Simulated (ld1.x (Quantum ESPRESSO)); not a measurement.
# Pseudopotential generation for gold: PAW, PBE

Task: generate the file, and judge it by its errors in other configurations, its logarithmic derivatives, its ghosts and its cutoff.

The numbers are computed with ld1.x (Quantum ESPRESSO) 7.5 (PBE, scalar-relativistic, spin-unpolarised reference atom).

## (1) The atom and the settings

The settings as typed:

- element: gold (Au, Z = 79)
- type: PAW
- frozen core: [Kr] 4d10 4f14
- valence charge: 19
- reference configuration: 5s2 5p6 5d9 6s0 6p0 (charge +2)
- partial waves: 5s (bound): rcut 1.20, rcutus 1.45 bohr; 6s (bound, empty): rcut 1.20, rcutus 1.45 bohr; 5p (bound): rcut 1.40, rcutus 1.55 bohr; 6p (bound, empty): rcut 1.40, rcutus 1.55 bohr; 5d (bound): rcut 1.75, rcutus 1.95 bohr; 5d channel at 0.4 Ry: rcut 1.75, rcutus 1.95 bohr
- local potential: all-electron potential smoothed inside 1.80 bohr (lloc = -1)
- core correction: a·sin(br)/r model core inside 0.85 bohr
- augmentation charge: BESSEL, radius 0.90 bohr

An earlier all-electron run gives the scale for the radii.

All-electron outer shells of the reference configuration (PBE, scalar-relativistic, ld1.x):

```csv
shell,level (eV),outermost node (bohr),outermost maximum (bohr)
5s,-130.01,0.48,0.84
4f,-102.84,–,0.37
5p,-81.30,0.52,0.96
5d,-27.33,0.56,1.20
6s,-22.76,1.10,2.13
6p,-14.61,1.29,2.70
5f,-4.06,0.69,5.50
```

## (2) Generating the potential

Input file Au.in:

```
 &input
   title='Au', zed=79., rel=1, dft='PBE', iswitch=3,
   config='[Xe] 4f14 5d9 6s0 6p0',
   nld=3, rlderiv=2.15, eminld=-12.0, emaxld=5.0, deld=0.04
 /
 &inputp
   pseudotype=3, lpaw=.true., tm=.true., lloc=-1, rcloc=1.80,
   nlcc=.true., rcore=0.85,
   which_augfun='BESSEL', rmatch_augfun=0.90,
   file_pseudopw='Au.UPF', file_wfcaegen='ae.wfc', file_wfcncgen='nc.wfc', file_beta='beta', file_chi='chi', file_wfcusgen='us.wfc'
 /
6
5S  1  0   2.00   0.00  1.20  1.45  0.0
6S  2  0   0.00   0.00  1.20  1.45  0.0
5P  2  1   6.00   0.00  1.40  1.55  0.0
6P  3  1   0.00   0.00  1.40  1.55  0.0
5D  3  2   9.00   0.00  1.75  1.95  0.0
5D  3  2   0.00   0.40  1.75  1.95  0.0
 &test
   configts(1)='5s2 5p6 5d9 6s0 6p0'
 /
```

Launch:

```sh
ld1.x < Au.in > Au.out
```

Output in Au.out (without the banner and most projector matrices):

```text
     Program LD1 v.7.5
     --------------------------- All-electron run ----------------------------

     Au
     scalar relativistic calculation

     atomic number is 79.00
     dft =PBE   lsd =0 sic =0 latt =0  beta=0.20 tr2=1.0E-14
     Exchange-correlation= PBE
                           (   1   4   3   4   0   0   0)
     mesh =1279 r(mesh) = 100.03820 a.u. xmin = -7.00 dx = 0.01250
     1 Ry =  13.60569312 eV, c = 137.03599908

     n l     nl                  e(Ry)          e(Ha)          e(eV)
     1 0     1S 1( 2.00)     -5939.4516     -2969.7258    -80810.3559
     2 0     2S 1( 2.00)     -1049.2423      -524.6212    -14275.6689
     2 1     2P 1( 6.00)      -907.1333      -453.5666    -12342.1767
     3 0     3S 1( 2.00)      -248.8669      -124.4334     -3386.0065
     3 1     3P 1( 6.00)      -207.6567      -103.8283     -2825.3129
     4 0     4S 1( 2.00)       -55.2668       -27.6334      -751.9425
     4 1     4P 1( 6.00)       -41.7569       -20.8784      -568.1314
     3 2     3D 1(10.00)      -163.6837       -81.8418     -2227.0299
     5 0     5S 1( 2.00)        -9.5553        -4.7776      -130.0064
     5 1     5P 1( 6.00)        -5.9751        -2.9876       -81.2959
     4 2     4D 1(10.00)       -25.5496       -12.7748      -347.6195
     4 3     4F 1(14.00)        -7.5584        -3.7792      -102.8371
     5 2     5D 1( 9.00)        -2.0090        -1.0045       -27.3341
     6 0     6S 1( 0.00)        -1.6726        -0.8363       -22.7571
     6 1     6P 1( 0.00)        -1.0741        -0.5370       -14.6133

     final scf error:  8.6E-15 reached in  27 iterations

     Etot =  -38021.500442 Ry,  -19010.750221 Ha, -517308.867095 eV

     Ekin =   42553.586011 Ry,   21276.793005 Ha,  578971.032545 eV
     Encl =  -94500.502526 Ry,  -47250.251263 Ha,-1285744.837340 eV
     Eh   =   14648.694758 Ry,    7324.347379 Ha,  199305.645527 eV
     Exc  =    -723.278685 Ry,    -361.639342 Ha,   -9840.707826 eV

     normalization and overlap integrals

     s(1S/1S) =  1.000000  <r> =   0.0169  <r2> =    0.0004  r(max) =   0.0104
     s(2S/2S) =  1.000000  <r> =   0.0711  <r2> =    0.0060  r(max) =   0.0604
     s(2P/2P) =  1.000000  <r> =   0.0642  <r2> =    0.0050  r(max) =   0.0501
     s(3S/3S) =  1.000000  <r> =   0.1838  <r2> =    0.0386  r(max) =   0.1704
     s(3P/3P) =  1.000000  <r> =   0.1851  <r2> =    0.0397  r(max) =   0.1683
     s(4S/4S) =  1.000000  <r> =   0.4070  <r2> =    0.1869  r(max) =   0.3841
     s(4P/4P) =  1.000000  <r> =   0.4335  <r2> =    0.2136  r(max) =   0.4038
     s(3D/3D) =  1.000000  <r> =   0.1677  <r2> =    0.0329  r(max) =   0.1378
     s(5S/5S) =  1.000000  <r> =   0.9260  <r2> =    0.9620  r(max) =   0.8441
     s(5P/5P) =  1.000000  <r> =   1.0687  <r2> =    1.2909  r(max) =   0.9565
     s(4D/4D) =  1.000000  <r> =   0.4584  <r2> =    0.2427  r(max) =   0.4088
     s(4F/4F) =  1.000000  <r> =   0.4985  <r2> =    0.3013  r(max) =   0.3746
     s(5D/5D) =  1.000000  <r> =   1.4963  <r2> =    2.6214  r(max) =   1.1979
     s(6S/6S) =  1.000000  <r> =   2.4331  <r2> =    6.6477  r(max) =   2.1288
     s(6P/6P) =  1.000000  <r> =   3.1038  <r2> =   10.8281  r(max) =   2.6995

     ------------------------ End of All-electron run ------------------------

     --------------------- Generating PAW atomic setup --------------------

      Generating local potential from pseudized AE potential:
      Matching radius rcloc =   1.8000

      Local pseudo, rcloc= 1.787 Estimated cut-off energy=     7.48 Ry

      Computing core charge for nlcc:

       r > 0.85 : true rho core
       r < 0.85 : rho core = a sin(br)/r    a=  23.93  b=   3.18

      Integrated core pseudo-charge :   8.19
      Wfc-us  5S rcutus= 1.463  Estimated cut-off energy=    25.92 Ry
      Wfc-us  6S rcutus= 1.463  Estimated cut-off energy=    51.96 Ry
      Wfc-us  5P rcutus= 1.538  Estimated cut-off energy=    35.74 Ry
      Wfc-us  6P rcutus= 1.538  Estimated cut-off energy=    64.23 Ry
      Wfc-us  5D rcutus= 1.926  Estimated cut-off energy=    31.68 Ry
      Wfc-us  5D rcutus= 1.926  Estimated cut-off energy=    53.59 Ry

     Required augmentation: BESSEL   radius:    0.900000
     Suggested rho cutoff for augmentation: 119.93 Ry

     Estimated PAW energy = -960.187550 Ryd

     The PAW screened D coefficients
     7.18112     4.11547     0.00000     0.00000     0.00000     0.00000
     4.11547     1.80590     0.00000     0.00000     0.00000     0.00000
     0.00000     0.00000    -0.66141     0.35038     0.00000     0.00000
     0.00000     0.00000     0.35038     0.01573     0.00000     0.00000
     0.00000     0.00000     0.00000     0.00000    -0.87757    -0.32645
     0.00000     0.00000     0.00000     0.00000    -0.32645    -0.71451

     The PAW descreened D coefficients (US)
    -4.64163    -2.38079     0.00000     0.00000     0.00000     0.00000
    -2.38079    -1.73458     0.00000     0.00000     0.00000     0.00000
     0.00000     0.00000    -2.38250    -1.88565     0.00000     0.00000
     0.00000     0.00000    -1.88565    -1.44636     0.00000     0.00000
     0.00000     0.00000     0.00000     0.00000     2.09123    -0.47965
     0.00000     0.00000     0.00000     0.00000    -0.47965    -3.13478

     ------------------- End of pseudopotential generation -------------------

     [... the all-electron block is printed once more ...]


     Computing logarithmic derivative in   2.14218
     Computing logarithmic derivative in   2.14218
     Computing the partial wave expansion
     R is outside the sphere for l=    0 j= 0.00
     R is outside the sphere for l=    0 j= 0.00
     R is outside the sphere for l=    1 j= 0.00
     R is outside the sphere for l=    1 j= 0.00
     R is outside the sphere for l=    2 j= 0.00
     R is outside the sphere for l=    2 j= 0.00

     ---------------------- Testing the pseudopotential ----------------------

     Au
     scalar relativistic calculation

     atomic number is 79.00   valence charge is 19.00
     dft = SLA  PW   PBX  PBC   lsd =0 sic =0 latt =0  beta=0.20 tr2=1.0E-14
     mesh =1279 r(mesh) = 100.03820 xmin = -7.00 dx = 0.01250

     n l     nl             e AE (Ry)        e PS (Ry)    De AE-PS (Ry)
     1 0     5S   1( 2.00)       -9.55530       -9.55530        0.00001
     2 1     5P   1( 6.00)       -5.97514       -5.97514        0.00000
     3 2     5D   1( 9.00)       -2.00902       -2.00902        0.00000
     2 0     6S   1( 0.00)       -1.67262       -1.67263        0.00001
     3 1     6P   1( 0.00)       -1.07406       -1.07405       -0.00001

     eps = 2.8E-15  iter =  4

     Etot =  -38021.500442 Ry,  -19010.750221 Ha, -517308.867095 eV
     Etotps =  -960.187571 Ry,    -480.093785 Ha,  -13064.017428 eV

     Ekin =     457.852401 Ry,     228.926200 Ha,    6229.399263 eV
     Encl =    -900.448764 Ry,    -450.224382 Ha,  -12251.229556 eV
     Ehrt =     205.687491 Ry,     102.843745 Ha,    2798.520879 eV
     Ecxc =    -723.278698 Ry,    -361.639349 Ha,   -9840.708013 eV
     (Ecc =     -17.805734 Ry,      -8.902867 Ha,    -242.259355 eV)

     ---------------------- End of pseudopotential test ----------------------
```

Run time: 1.8 s. Hardware: 1 thread, shared host. This counts the later configuration tests of the new file too.

Partial waves on a coarse radial grid (AE all-electron, PS pseudo):

| r (bohr) | 5s AE | 5s PS | 5d AE | 5d PS |
| --- | --- | --- | --- | --- |
| 0.098 | 0.2493 | 0.3619 | 0.2904 | 0.0015 |
| 0.195 | 0.1123 | 0.6975 | -0.0109 | 0.0113 |
| 0.292 | -0.6399 | 0.9908 | -0.3773 | 0.0364 |
| 0.390 | -0.5295 | 1.2275 | -0.4093 | 0.0821 |
| 0.488 | 0.0608 | 1.3935 | -0.2054 | 0.1498 |
| 0.585 | 0.6418 | 1.4837 | 0.0744 | 0.2368 |
| 0.682 | 1.0317 | 1.5023 | 0.3417 | 0.3387 |
| 0.780 | 1.2171 | 1.4562 | 0.5609 | 0.4496 |
| 0.878 | 1.2433 | 1.3575 | 0.7200 | 0.5596 |
| 0.975 | 1.1697 | 1.2234 | 0.8225 | 0.6588 |
| 1.072 | 1.0441 | 1.0691 | 0.8798 | 0.7408 |
| 1.170 | 0.8973 | 0.9082 | 0.9021 | 0.8005 |
| 1.268 | 0.7510 | 0.7546 | 0.8981 | 0.8342 |
| 1.365 | 0.6177 | 0.6182 | 0.8760 | 0.8422 |
| 1.463 | 0.4995 | 0.4995 | 0.8414 | 0.8279 |
| 1.560 | 0.4004 | 0.4004 | 0.7993 | 0.7962 |
| 1.658 | 0.3172 | 0.3172 | 0.7522 | 0.7527 |
| 1.755 | 0.2503 | 0.2503 | 0.7034 | 0.7040 |
| 1.852 | 0.1962 | 0.1962 | 0.6541 | 0.6542 |
| 1.950 | 0.1526 | 0.1526 | 0.6051 | 0.6051 |
| 2.047 | 0.1186 | 0.1186 | 0.5580 | 0.5580 |
| 2.145 | 0.0916 | 0.0916 | 0.5125 | 0.5125 |
| 2.242 | 0.0707 | 0.0707 | 0.4698 | 0.4698 |
| 2.340 | 0.0543 | 0.0543 | 0.4292 | 0.4292 |
| 2.438 | 0.0416 | 0.0416 | 0.3913 | 0.3913 |
| 2.535 | 0.0318 | 0.0318 | 0.3565 | 0.3565 |

## (3) Configuration tests

Input file Au.test.in:

```
 &input
   title='Au', zed=79., rel=1, dft='PBE', iswitch=2,
   config='[Xe] 4f14 5d9 6s0 6p0'
 /
 &test
   file_pseudo='Au.UPF', nconf=8,
   configts(1)='5s2 5p6 5d9 6s0 6p0',
   configts(2)='5s2 5p6 5d10 6s1 6p0',
   configts(3)='5s2 5p6 5d10 6s0 6p0',
   configts(4)='5s2 5p6 5d8 6s0 6p0',
   configts(5)='5s2 5p6 5d10 6s0.5 6p0',
   configts(6)='5s2 5p5 5d10 6s1 6p0',
   configts(7)='5s2 5p6 5d9 6s1 6p0',
   configts(8)='5s2 5p6 5d10 6s0 6p1'
 /
```

Launch:

```sh
ld1.x < Au.test.in > Au.test.out
```

Au.test.out, the pseudopotential blocks:

```text
     ---------------------- Testing the pseudopotential ----------------------

     Au
     scalar relativistic calculation

     atomic number is 79.00   valence charge is 19.00
     dft =SLA  PW   PBX  PBC   lsd =0 sic =0 latt =0  beta=0.20 tr2=1.0E-14
     mesh =1279 r(mesh) = 100.03820 xmin = -7.00 dx = 0.01250

     n l     nl             e AE (Ry)        e PS (Ry)    De AE-PS (Ry)
     1 0     5S   1( 2.00)       -9.55530       -9.55530        0.00001
     2 1     5P   1( 6.00)       -5.97514       -5.97514        0.00000
     3 2     5D   1( 9.00)       -2.00902       -2.00902        0.00000
     2 0     6S   1( 0.00)       -1.67262       -1.67263        0.00001
     3 1     6P   1( 0.00)       -1.07406       -1.07405       -0.00001

     eps = 2.7E-15  iter =  4

     Etot =  -38021.500442 Ry,  -19010.750221 Ha, -517308.867094 eV
     Etotps =  -960.187571 Ry,    -480.093785 Ha,  -13064.017428 eV

     Ekin =     457.852401 Ry,     228.926200 Ha,    6229.399262 eV
     Encl =    -900.448764 Ry,    -450.224382 Ha,  -12251.229556 eV
     Ehrt =     205.687491 Ry,     102.843745 Ha,    2798.520879 eV
     Ecxc =    -723.278698 Ry,    -361.639349 Ha,   -9840.708013 eV
     (Ecc =     -17.805734 Ry,      -8.902867 Ha,    -242.259355 eV)

     ---------------------- End of pseudopotential test ----------------------

     ---------------------- Testing the pseudopotential ----------------------

     Au
     [...]
     n l     nl             e AE (Ry)        e PS (Ry)    De AE-PS (Ry)
     1 0     5S   1( 2.00)       -7.96492       -7.96485       -0.00007
     2 1     5P   1( 6.00)       -4.39388       -4.39377       -0.00011
     3 2     5D   1(10.00)       -0.50544       -0.50572        0.00028
     2 0     6S   1( 1.00)       -0.42349       -0.42343       -0.00006
     3 1     6P   1( 0.00)       -0.05661       -0.05659       -0.00002

     eps = 8.9E-15  iter = 20

     Etot =  -38023.750736 Ry,  -19011.875368 Ha, -517339.483893 eV
     Etotps =  -962.438524 Ry,    -481.219262 Ha,  -13094.643204 eV
     dEtot_ae =      -2.250293 Ry
     dEtot_ps =      -2.250953 Ry,   Delta E=       0.000660 Ry

     [...]
     ---------------------- End of pseudopotential test ----------------------

     ---------------------- Testing the pseudopotential ----------------------

     Au
     [...]
     n l     nl             e AE (Ry)        e PS (Ry)    De AE-PS (Ry)
     1 0     5S   1( 2.00)       -8.59035       -8.58997       -0.00038
     2 1     5P   1( 6.00)       -5.02315       -5.02284       -0.00030
     3 2     5D   1(10.00)       -1.12658       -1.12702        0.00044
     2 0     6S   1( 0.00)       -0.97100       -0.97088       -0.00012
     3 1     6P   1( 0.00)       -0.49333       -0.49323       -0.00011

     eps = 1.1E-15  iter = 19

     Etot =  -38023.059216 Ry,  -19011.529608 Ha, -517330.075284 eV
     Etotps =  -961.746834 Ry,    -480.873417 Ha,  -13085.232290 eV
     dEtot_ae =      -1.558773 Ry
     dEtot_ps =      -1.559264 Ry,   Delta E=       0.000490 Ry

     [...]
     ---------------------- End of pseudopotential test ----------------------
```

5 tests gave no usable energy difference (5s2 5p6 5d8 6s0 6p0; 5s2 5p6 5d10 6s0.5 6p0; 5s2 5p5 5d10 6s1 6p0; 5s2 5p6 5d9 6s1 6p0; others); the test run stopped with "negative rho".

Excitation and ionisation energies from 5s2 5p6 5d9 6s0 6p0, with the error of the potential.

```tsv
valence configuration	charge	ΔE all-electron (eV)	error AE − PS (meV)
5s2 5p6 5d10 6s1 6p0	0	-30.617	+9.0
5s2 5p6 5d10 6s0 6p0	+1	-21.208	+6.7
```

## (4) Scattering by logarithmic derivatives

Taken from the files of the generation run. The phase is arctan(r·u′/u) with u = r·R, unwrapped, with energies in Ry. A pole is an energy at which the radial function vanishes at the test radius. The pseudo phase is shifted by a multiple of π to meet the all-electron one at the reference energy. Levels narrower than the energy grid can be missing from the poles. Left out: s, where the overlap operator is not positive , so their phases aren't trusted. The last column is the largest difference on the grid between −1 and +1 Ry.

```tsv
channel	radius (bohr)	reference (Ry)	poles AE	poles PS	window around the reference with phases within 0.05 rad (Ry)	largest difference near zero (rad)
p	2.14	-1.07	-5.80	-5.80, 4.68	the whole range	0.008
d	2.14	-2.01	-1.19	-1.19	below 2.5	0.000
```

Phases (rad) along the scan:

| E (Ry) | p AE | p PS | d AE | d PS |
| --- | --- | --- | --- | --- |
| -12.00 | 1.417 | 1.417 | 1.426 | 1.425 |
| -11.52 | 1.413 | 1.413 | 1.422 | 1.422 |
| -11.04 | 1.408 | 1.408 | 1.419 | 1.418 |
| -10.56 | 1.403 | 1.402 | 1.414 | 1.413 |
| -10.08 | 1.396 | 1.396 | 1.410 | 1.409 |
| -9.60 | 1.389 | 1.389 | 1.405 | 1.404 |
| -9.12 | 1.381 | 1.381 | 1.399 | 1.399 |
| -8.64 | 1.371 | 1.371 | 1.393 | 1.392 |
| -8.16 | 1.358 | 1.358 | 1.387 | 1.386 |
| -7.68 | 1.341 | 1.341 | 1.379 | 1.378 |
| -7.20 | 1.313 | 1.313 | 1.370 | 1.369 |
| -6.72 | 1.251 | 1.250 | 1.360 | 1.359 |
| -6.24 | 0.797 | 0.796 | 1.348 | 1.347 |
| -5.76 | -1.595 | -1.595 | 1.333 | 1.332 |
| -5.28 | -1.717 | -1.717 | 1.315 | 1.313 |
| -4.80 | -1.763 | -1.763 | 1.290 | 1.289 |
| -4.32 | -1.795 | -1.795 | 1.257 | 1.255 |
| -3.84 | -1.825 | -1.825 | 1.205 | 1.203 |
| -3.36 | -1.857 | -1.857 | 1.113 | 1.111 |
| -2.88 | -1.896 | -1.896 | 0.890 | 0.887 |
| -2.40 | -1.945 | -1.945 | -0.008 | -0.010 |
| -1.92 | -2.014 | -2.014 | -1.198 | -1.198 |
| -1.44 | -2.115 | -2.115 | -1.498 | -1.498 |
| -0.96 | -2.283 | -2.283 | -1.617 | -1.617 |
| -0.48 | -2.585 | -2.586 | -1.689 | -1.689 |
| 0.00 | -3.119 | -3.123 | -1.746 | -1.746 |
| 0.48 | -3.723 | -3.731 | -1.801 | -1.801 |
| 0.96 | -4.108 | -4.116 | -1.862 | -1.863 |
| 1.44 | -4.316 | -4.325 | -1.942 | -1.944 |
| 1.92 | -4.438 | -4.447 | -2.057 | -2.066 |
| 2.40 | -4.517 | -4.527 | -2.250 | -2.286 |
| 2.88 | -4.573 | -4.583 | -2.616 | -2.749 |
| 3.36 | -4.614 | -4.626 | -3.251 | -3.533 |
| 3.84 | -4.647 | -4.661 | -3.849 | -4.091 |
| 4.32 | -4.674 | -4.692 | -4.177 | -4.354 |
| 4.80 | -4.697 | -4.719 | -4.349 | -4.493 |

## (5) Plane-wave convergence, by spherical Bessel functions

A separate test, outside the generator: the pseudo-atom's Hamiltonian at the reference potential is diagonalised in spherical Bessel functions j_l(qr) that vanish at 20 bohr, with q² up to the cutoff.

No cutoffs are read. The overlap operator is not positive in s (lowest eigenvalue -0.021), so the test is not defined there. The ghost test is not conclusive.

## (6) What came out

| quantity | value |
| --- | --- |
| cutoffs | not determined |
| bound ghosts | not determined |
| largest test error (AE − PS) | +9.0 meV, for 5s2 5p6 5d10 6s1 6p0 (5 tests unsolved) |
| largest phase difference near zero energy, channels read | 0.008 rad |
| lowest eigenvalue of the overlap (Bessel basis) | -0.021 (s) |

**Reading.** The overlap operator is not positive definite in s, so a plane-wave run would break down once the basis is large enough. The worst unpolarised test, 5s2 5p6 5d10 6s1 6p0, is off by 9.0 meV on 30.6 eV; by total energies transferability rates as good where solved. The test run broke off, so later configurations gave nothing; the verdict rests on few tests. No cutoffs are read. Ghosts could not be judged. Near zero energy the phases of the channels with partial waves that could be evaluated agree within 0.008 rad. These are tests on the free atom; a crystal test is still owed.
